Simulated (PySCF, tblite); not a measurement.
# C₂H₉AlO₂Si: geometry, infrared bands and NMR shifts

What infrared bands and NMR shifts should C₂H₉AlO₂Si (`CCO[SiH2][O][AlH2]`) show?

The runs use tblite 0.8.0 and PySCF 2.14.0, with density-fitted response routines of our own; the level of theory stands in each step. All values are computed, except where a source is named. Atoms count from 0, in the outputs and in this text.

## Step 1: The molecule as given

15 atoms, charge 0, multiplicity 1; geometry from: force field or distance geometry start.

Bonds of the start (Å): C0–C1 1.50, C1–O2 1.40, O2–Si3 1.70, Si3–O4 1.70, O4–Al5 1.82, C0–H6 1.10, C0–H7 1.10, C0–H8 1.13, C1–H9 1.10, C1–H10 1.11, Si3–H11 1.48, Si3–H12 1.45, Al5–H13 1.62, Al5–H14 1.63.

## Step 2: Optimising the geometry with GFN2-xTB

What the job is given:

```
{"job": {"kind": "relax", "xc": "GFN2-xTB", "basis": "xTB"}, "charge": 0, "multiplicity": 1}
C     -2.710600     0.271800     0.117500
C     -1.499300    -0.312900    -0.547700
O     -0.331500    -0.192100     0.216000
Si     1.055900    -0.846900    -0.522400
O      2.075000     0.400300    -1.080500
Al     3.254800     0.998200     0.164500
H     -3.197100     0.976700    -0.578400
H     -2.514000     0.775600     1.081000
H     -3.442900    -0.567100     0.312100
H     -1.343300     0.245600    -1.485400
H     -1.736200    -1.357400    -0.846100
H      1.735800    -1.651000     0.516000
H      0.776000    -1.712500    -1.650300
H      4.762400     0.412000     0.212400
H      3.110500     2.567600     0.563700
```

Started as:

```
$ OMP_NUM_THREADS=1 python probes_run.py task.json out
```

This one command runs all jobs of the session in turn.

Log:

```text
step      E/eV     max force
  0    -542.24617    2.755
  1    -542.58595    2.095
  2    -542.90028    1.599
  3    -543.02750    1.313
  4    -543.16350    0.547
  5    -543.18624    0.495
  6    -543.22737    0.420
  7    -543.24528    0.443
  8    -543.26749    0.366
  9    -543.28844    0.411
 10    -543.31726    0.550
 11    -543.35206    0.633
 12    -543.39456    0.567
 13    -543.43947    0.506
 14    -543.48036    0.629
 15    -543.51119    0.548
 16    -543.53659    0.516
 17    -543.56188    0.476
 18    -543.58504    0.339
 19    -543.60597    0.335
 20    -543.61970    0.297
 21    -543.62637    0.246
 22    -543.63111    0.227
 23    -543.63515    0.207
 24    -543.64111    0.161
 25    -543.64621    0.152
 26    -543.65057    0.145
 27    -543.65315    0.155
 28    -543.65513    0.151
 29    -543.65692    0.123
 30    -543.65897    0.098
 31    -543.66111    0.121
 32    -543.66316    0.124
 33    -543.66504    0.098
 34    -543.66690    0.102
 35    -543.66895    0.106
 36    -543.67137    0.129
 37    -543.67420    0.142
 38    -543.67725    0.132
 39    -543.68018    0.140
 40    -543.68299    0.153
 41    -543.68607    0.182
 42    -543.68957    0.170
 43    -543.69317    0.153
 44    -543.69627    0.152
 45    -543.69944    0.144
 46    -543.70242    0.146
 47    -543.70593    0.145
 48    -543.70866    0.119
 49    -543.71043    0.110
 50    -543.71149    0.102
 51    -543.71292    0.114
 52    -543.71514    0.166
 53    -543.71874    0.217
 54    -543.72253    0.157
 55    -543.72631    0.254
 56    -543.72943    0.288
 57    -543.73489    0.210
 58    -543.74722    0.316
 59    -543.75330    0.232
 60    -543.75753    0.243
 61    -543.75960    0.195
 62    -543.76308    0.131
 63    -543.76788    0.219
 64    -543.77062    0.185
 65    -543.77306    0.145
 66    -543.77480    0.113
 67    -543.77751    0.132
 68    -543.78105    0.134
 69    -543.78346    0.220
 70    -543.78624    0.187
 71    -543.78844    0.156
 72    -543.79197    0.111
 73    -543.79374    0.117
 74    -543.79584    0.140
 75    -543.79767    0.129
 76    -543.79938    0.090
 77    -543.80097    0.127
 78    -543.80253    0.113
 79    -543.80491    0.110
 80    -543.80681    0.184
 81    -543.81004    0.157
 82    -543.81324    0.160
 83    -543.81919    0.135
 84    -543.82090    0.175
 85    -543.82382    0.080
 86    -543.82486    0.070
 87    -543.82535    0.056
 88    -543.82577    0.060
 89    -543.82622    0.070
 90    -543.82675    0.080
 91    -543.82733    0.073
 92    -543.82801    0.065
 93    -543.82878    0.066
 94    -543.82955    0.056
 95    -543.83025    0.050
 96    -543.83094    0.056
 97    -543.83154    0.049
 98    -543.83195    0.042
 99    -543.83220    0.045
100    -543.83241    0.039
101    -543.83268    0.037
102    -543.83301    0.039
103    -543.83330    0.034
104    -543.83347    0.027
105    -543.83358    0.026
106    -543.83370    0.025
107    -543.83385    0.025
108    -543.83401    0.026
109    -543.83414    0.029
110    -543.83428    0.032
111    -543.83444    0.026
112    -543.83462    0.025
113    -543.83477    0.030
114    -543.83486    0.033
115    -543.83493    0.022
116    -543.83501    0.024
117    -543.83512    0.022
118    -543.83525    0.028
119    -543.83536    0.032
120    -543.83548    0.029
121    -543.83562    0.026
122    -543.83581    0.029
123    -543.83604    0.040
124    -543.83630    0.048
125    -543.83657    0.046
126    -543.83685    0.044
127    -543.83723    0.045
128    -543.83776    0.049
129    -543.83841    0.050
130    -543.83910    0.049
131    -543.83976    0.063
132    -543.84017    0.110
133    -543.84102    0.084
134    -543.84194    0.066
135    -543.84331    0.090
136    -543.84427    0.095
137    -543.84508    0.080
138    -543.84559    0.059
139    -543.84591    0.045
140    -543.84633    0.053
141    -543.84666    0.045
142    -543.84691    0.039
143    -543.84709    0.030
144    -543.84722    0.028
145    -543.84734    0.019
146    -543.84744    0.018
147    -543.84750    0.018
148    -543.84754    0.018
149    -543.84759    0.014
150    -543.84765    0.016
151    -543.84774    0.024
152    -543.84788    0.030
153    -543.84805    0.034
154    -543.84824    0.032
155    -543.84851    0.035
156    -543.84900    0.060
157    -543.84993    0.088
158    -543.85147    0.106
159    -543.85359    0.109
160    -543.85548    0.103
161    -543.85750    0.118
162    -543.84900    0.316
163    -543.85925    0.074
164    -543.85989    0.104
165    -543.86104    0.067
166    -543.86230    0.088
167    -543.86302    0.061
168    -543.86413    0.040
169    -543.86476    0.058
170    -543.86537    0.044
171    -543.86591    0.077
172    -543.86624    0.095
173    -543.86671    0.065
174    -543.86726    0.049
175    -543.86729    0.092
176    -543.86806    0.041
177    -543.86842    0.048
178    -543.86911    0.048
179    -543.86947    0.051
180    -543.87000    0.054
181    -543.86996    0.078
182    -543.87046    0.050
183    -543.87064    0.044
184    -543.87080    0.026
185    -543.87093    0.032
186    -543.87104    0.019
187    -543.87110    0.015
188    -543.87116    0.020
189    -543.87119    0.012
190    -543.87122    0.011
191    -543.87125    0.011
192    -543.87126    0.007
```

Relaxation path: (not every step is listed)

| step | energy from step 0 (eV) | largest force (eV/Å) |
| --- | --- | --- |
| 0 | 0.0000 | 2.7549 |
| 1 | -0.3398 | 2.0951 |
| 2 | -0.6541 | 1.5986 |
| 3 | -0.7813 | 1.3131 |
| 4 | -0.9173 | 0.5467 |
| 5 | -0.9401 | 0.4952 |
| 6 | -0.9812 | 0.4199 |
| 7 | -0.9991 | 0.4425 |
| 8 | -1.0213 | 0.3662 |
| 25 | -1.4000 | 0.1518 |
| 42 | -1.4434 | 0.1700 |
| 59 | -1.5071 | 0.2323 |
| 76 | -1.5532 | 0.0899 |
| 93 | -1.5826 | 0.0663 |
| 110 | -1.5881 | 0.0316 |
| 127 | -1.5911 | 0.0453 |
| 144 | -1.6010 | 0.0283 |
| 161 | -1.6113 | 0.1182 |
| 178 | -1.6229 | 0.0483 |
| 187 | -1.6249 | 0.0149 |
| 188 | -1.6250 | 0.0195 |
| 189 | -1.6250 | 0.0119 |
| 190 | -1.6250 | 0.0115 |
| 191 | -1.6251 | 0.0110 |
| 192 | -1.6251 | 0.0073 |

Distances of close pairs at the start and the end, largest changes first:

| bond | before (Å) | after (Å) | change (Å) |
| --- | --- | --- | --- |
| O4–Al5 | 1.816 | 1.662 | -0.154 |
| O2–Si3 | 1.703 | 1.612 | -0.091 |
| Al5–H14 | 1.626 | 1.535 | -0.091 |
| Al5–H13 | 1.618 | 1.535 | -0.084 |
| Si3–O4 | 1.705 | 1.635 | -0.069 |
| C0–H8 | 1.130 | 1.087 | -0.043 |
| C0–C1 | 1.501 | 1.521 | +0.020 |
| C0–H7 | 1.105 | 1.087 | -0.018 |

The end geometry stands in the next job.

## Step 3: Harmonic vibrations with GFN2-xTB

What the job is given:

```
{"job": {"kind": "ir", "xc": "GFN2-xTB", "basis": "xTB"}, "charge": 0, "multiplicity": 1}
C     -2.513048    -0.286452     0.026823
C     -1.595873     0.100051    -1.123287
O     -0.271352     0.301336    -0.724558
Si     0.721729    -0.641090     0.125793
O      2.154183     0.145530     0.063348
Al     3.562823     1.015534    -0.081212
H     -3.539137    -0.349723    -0.324678
H     -2.451855     0.459012     0.815167
H     -2.214255    -1.249029     0.433903
H     -1.931236     1.041876    -1.571324
H     -1.623214    -0.679511    -1.894631
H      0.354976    -0.727029     1.539858
H      0.918723    -1.950274    -0.498924
H      4.699892     0.466398    -0.953433
H      3.723232     2.361359     0.639588
```

Log:

```text
mode    cm-1     km/mol
  1      30.1      0.09
  2      32.8      0.20
  3      77.5      0.18
  4      92.9      2.79
  5     167.3      1.58
  6     174.3      0.57
  7     253.5      0.46
  8     264.7      7.63
  9     440.4     22.70
 10     445.8     41.01
 11     525.7     16.51
 12     574.6    184.02
 13     612.5    185.61
 14     637.1      2.64
 15     753.6     49.99
 16     793.7    513.37
 17     799.7    231.38
 18     827.3     77.49
 19     831.4      4.18
 20     982.9     37.11
 21    1045.1    596.39
 22    1093.2      9.96
 23    1148.3     10.38
 24    1182.9    244.02
 25    1262.6      3.44
 26    1339.7      4.91
 27    1398.8     10.02
 28    1479.5      5.01
 29    1481.8      0.86
 30    1496.5      2.27
 31    1824.5    485.36
 32    1835.8     71.59
 33    2213.6    397.54
 34    2247.0    113.01
 35    2899.6     51.74
 36    2934.5     36.49
 37    3044.8     32.75
 38    3047.5     17.00
 39    3049.8     30.78
```

The strongest bands and the atoms that carry them (share of the mass-weighted mode):

| cm⁻¹ | km/mol | atoms |
| --- | --- | --- |
| 575 | 184.0 | H11 36 %, H12 34 %, Si3 19 % |
| 612 | 185.6 | H14 42 %, H13 41 %, Al5 14 % |
| 794 | 513.4 | H11 38 %, H12 28 %, Si3 13 % |
| 800 | 231.4 | H12 46 %, H11 45 % |
| 1045 | 596.4 | O4 77 %, Si3 11 %, Al5 10 % |
| 1183 | 244.0 | O2 48 %, C1 37 % |
| 1824 | 485.4 | H14 56 %, H13 39 % |
| 2214 | 397.5 | H12 53 %, H11 43 % |

## Step 4: Chemical shifts: PBE0/pcSseg-1

Same as in step 3 but for these lines:

```diff
@@ -1,2 +1,2 @@
-{"job": {"kind": "ir", "xc": "GFN2-xTB", "basis": "xTB"}, "charge": 0, "multiplicity": 1}
+{"job": {"kind": "nmr", "xc": "PBE0", "basis": "pcSseg-1"}, "charge": 0, "multiplicity": 1}
 C     -2.513048    -0.286452     0.026823
```

Method: GIAO PBE0/pcSseg-1 NMR shielding, non-relativistic, gas phase.

Log:

```text
coarse grid: 13176 points
cycle   1  E = -763.3167701662  dE =  5.354e-01  |g| = 1.030e+00  |ddm| = 3.397e+00
cycle   2  E = -762.8979155695  dE =  4.189e-01  |g| = 1.777e+00  |ddm| = 2.036e+00
cycle   3  E = -763.5031101347  dE = -6.052e-01  |g| = 1.531e-01  |ddm| = 1.484e+00
cycle   4  E = -763.5066711170  dE = -3.561e-03  |g| = 8.823e-02  |ddm| = 1.591e-01
cycle   5  E = -763.5080273863  dE = -1.356e-03  |g| = 1.994e-02  |ddm| = 6.690e-02
cycle   6  E = -763.5080976326  dE = -7.025e-05  |g| = 5.090e-03  |ddm| = 1.804e-02
cycle   7  E = -763.5081032894  dE = -5.657e-06  |g| = 7.609e-04  |ddm| = 3.804e-03
final grid: 117000 points
cycle   8  E = -763.5638967582  dE = -1.391e-05  |g| = 1.228e-02  |ddm| = 1.856e-02
cycle   9  E = -763.5638629681  dE =  3.379e-05  |g| = 1.846e-02  |ddm| = 1.787e-02
cycle  10  E = -763.5639238831  dE = -6.092e-05  |g| = 1.352e-03  |ddm| = 1.154e-02
cycle  11  E = -763.5639242770  dE = -3.939e-07  |g| = 1.852e-04  |ddm| = 1.076e-03
cycle  12  E = -763.5639242825  dE = -5.481e-09  |g| = 9.167e-05  |ddm| = 1.950e-04
cycle  13  E = -763.5639242838  dE = -1.339e-09  |g| = 2.840e-05  |ddm| = 8.062e-05
cycle  14  E = -763.5639242840  dE = -1.558e-10  |g| = 3.711e-06  |ddm| = 2.261e-05
converged SCF energy = -763.5639242840

GIAO shielding tensors (ppm)
atom      isotropic    diamagn.    paramagn.     s11        s22        s33       span
  0 C      164.692     250.097     -85.405    149.822    162.029    182.226     32.404
  1 C      124.113     239.687    -115.574     93.832    111.232    167.275     73.443
  2 O      276.108     399.611    -123.503    238.575    259.759    329.989     91.414
  3 Si     392.589     880.508    -487.919    377.031    385.600    415.135     38.104
  4 O      232.787     394.298    -161.510    138.212    223.515    336.636    198.424
  5 Al     378.586     794.716    -416.130    305.855    375.703    454.199    148.344
  6 H       30.557      27.517       3.040     26.888     27.470     37.313     10.425
  7 H       30.047      30.653      -0.605     26.909     28.404     34.829      7.920
  8 H       30.450      30.842      -0.392     26.838     29.503     35.009      8.171
  9 H       27.499      28.532      -1.032     22.241     27.415     32.842     10.601
 10 H       27.396      28.875      -1.480     22.470     27.346     32.371      9.902
 11 H       26.485      31.245      -4.759     22.540     25.768     31.148      8.608
 12 H       26.496      30.143      -3.647     22.889     25.073     31.525      8.637
 13 H       27.156      28.631      -1.474     23.768     25.006     32.695      8.927
 14 H       27.140      29.207      -2.067     23.720     25.155     32.545      8.825
```

Wall time 27 s (1 thread of Arm Neoverse V1, shared host); peak memory 0.87 GiB.

The references, computed at this level on geometries of the same kind, shield at (ppm): 1H TMS 31.72, 13C TMS 186.9, 29Si TMS 349.2, 17O H2O 336.1, 27Al AlH4- 490.0. Their shielding less the atom's gives the shift. The references are single molecules in the gas phase, so shifts against H2O, NH3 or PH3 are not on the usual liquid scales. Shifts against hydride references such as AlH4− lie on their own scale. Atoms listed in one row are averaged.

| atoms | environment | σ (ppm) | δ (ppm) |
| --- | --- | --- | --- |
| C1 | sp3 CH2 bonded to O | 124.1 | 62.8 |
| C0 | methyl carbon | 164.7 | 22.2 |
| H11, H12 | hydrogen on a silicon bonded to 2 O | 26.49 | 5.23 |
| H13, H14 | hydrogen on an aluminium bonded to O | 27.15 | 4.57 |
| H9, H10 | hydrogen on an sp3 CH2 bonded to O | 27.45 | 4.27 |
| H6, H7, H8 | hydrogen on a methyl carbon | 30.35 | 1.37 |
| O4 | oxygen bonded to Al, Si | 232.8 | 103.3 |
| O2 | oxygen bonded to C, Si | 276.1 | 60.0 |
| Si3 | silicon bonded to 2 O, 2 H | 392.6 | -43.4 |
| Al5 | aluminium bonded to O, 2 H | 378.6 | 111.4 |

The run also stored atomic charges by several schemes (e):

| atoms | Mulliken | IAO | Hirshfeld | ESP fit |
| --- | --- | --- | --- | --- |
| C0 | -0.34 | -0.44 | -0.12 | -0.31 |
| C1 | 0.06 | -0.04 | 0.01 | 0.30 |
| O2 | -0.63 | -0.65 | -0.23 | -0.48 |
| Si3 | 0.98 | 1.22 | 0.44 | 0.78 |
| O4 | -0.79 | -0.90 | -0.38 | -0.66 |
| Al5 | 0.94 | 0.94 | 0.58 | 1.08 |

Mayer bond orders: C0–C1 1.06, C1–O2 0.88, O2–Si3 0.99, Si3–O4 0.97, O4–Al5 0.90.

The fields below are evaluated on a grid from the run's orbitals.

Frontier orbitals at PBE0/pcSseg-1, with the share of their density that lies nearest to each atom:

| orbital | energy (eV) | lies on |
| --- | --- | --- |
| HOMO | -7.91 | O2, O4 about 17 % each; H12, H13, H14 about 15 % each; H11 12 % |
| LUMO | -0.84 | Al5 47 %; H13, H14 about 19 % each; O4 11 % |

ELF in a plane through or near 6 of the atoms.

Ten even steps from ' ' (0.00) to '@' (1.00):
```
                                                        
                                                        
                                                        
                                ::==..                  
                              ::@@@@%%..                
          ..::..          ..  ..@@@@%%..                
          ::--::        ..**==..%%@@++                  
        ..::      --::  ::%%%%--++##::..++##::          
      ..==..::**..****  ..%%**##==##**++@@@@%%          
      --**..**##::%%%%==..##****==@@**%%@@@@@@          
      ==##==  ..##++==**....##::..**==**@@@@%%          
      ::****....##%%##--****::    %%@@##==++::          
        ----..::**##**..--::::    @@@@@@::              
                --==::....--==    @@@@@@::              
                      ..::==--    **@@%%                
                        ....        ....                
                                                        
                                                        
                                                        
                                                        
```
The map spans 14.5 Å across and 8.8 Å up, centred on the molecule. Atoms in the plane (x, y in Å): O2 (0.2, 0.5), Si3 (-0.6, -0.8), O4 (-2.2, -0.3), Al5 (-3.7, 0.3), H6 (3.5, 0.2), H8 (2.4, -1.1).

log10 of the density (e/Å³) in the same plane.

Ten even steps from '0' (-4.0) to '9' (1.5):
```
0000000000000000000000000000
0000000000000000000000000000
0000000000000001111000000000
0000011100000012332100000000
0001223221001224454310000000
0002334332123444665421000000
0012445443334555675432200000
0123455555445676676554310000
0124567866655787776665420000
0124568967766787777776420000
0124556678977776577765420000
0123455568879965567654310000
0012344456668864467643210000
0001233345556654456542100000
0000112233455553344431000000
0000000112344443223210000000
0000000000122322111000000000
0000000000011111000000000000
0000000000000000000000000000
0000000000000000000000000000
```
The map spans 14.5 Å across and 8.8 Å up, centred on the molecule. Atoms in the plane (x, y in Å): O2 (0.2, 0.5), Si3 (-0.6, -0.8), O4 (-2.2, -0.3), Al5 (-3.7, 0.3), H6 (3.5, 0.2), H8 (2.4, -1.1).

On the surface of density 0.002 e/bohr³ the electrostatic potential runs from -1.16 V near O2 to 2.82 V near Al5.

## Step 5: What came out

| quantity | value |
| --- | --- |
| strongest single infrared mode (GFN2-xTB) | 1045 cm⁻¹, 596 km/mol |
| zero-point energy (GFN2-xTB) | 64.8 kcal/mol |
| 13C shifts against TMS (PBE0/pcSseg-1) | 62.8, 22.2 ppm |
| 1H shifts against TMS (PBE0/pcSseg-1) | 5.23, 4.57, 4.27, 1.37 ppm |
| 17O shifts against H2O (PBE0/pcSseg-1) | 103.3, 60.0 ppm |
| 29Si shifts against TMS (PBE0/pcSseg-1) | -43.4 ppm |
| 27Al shifts against AlH4- (PBE0/pcSseg-1) | 111.4 ppm |
| surface potential, least and greatest | -1.16 V and 2.82 V |

What this shows: The optimisation took 192 steps and gained 1.625 eV; among the bonded pairs, O4–Al5 changed most, from 1.816 to 1.662 Å. No mode is imaginary among the 39: a minimum at this level. The strongest single mode, at 1045 cm⁻¹, moves mainly O4. GFN2-xTB is a fitted tight-binding method: band positions and strengths are rough. Its intensities can rank the bands wrongly. At PBE0/pcSseg-1: The widest tensor belongs to O4: span 198 ppm, with a paramagnetic part of -162 ppm. By nearest atom (PBE0/pcSseg-1), the HOMO sits on O2, O4 about 17 % each; H12, H13, H14 about 15 % each and the LUMO on Al5 47 %; H13, H14 about 19 % each.
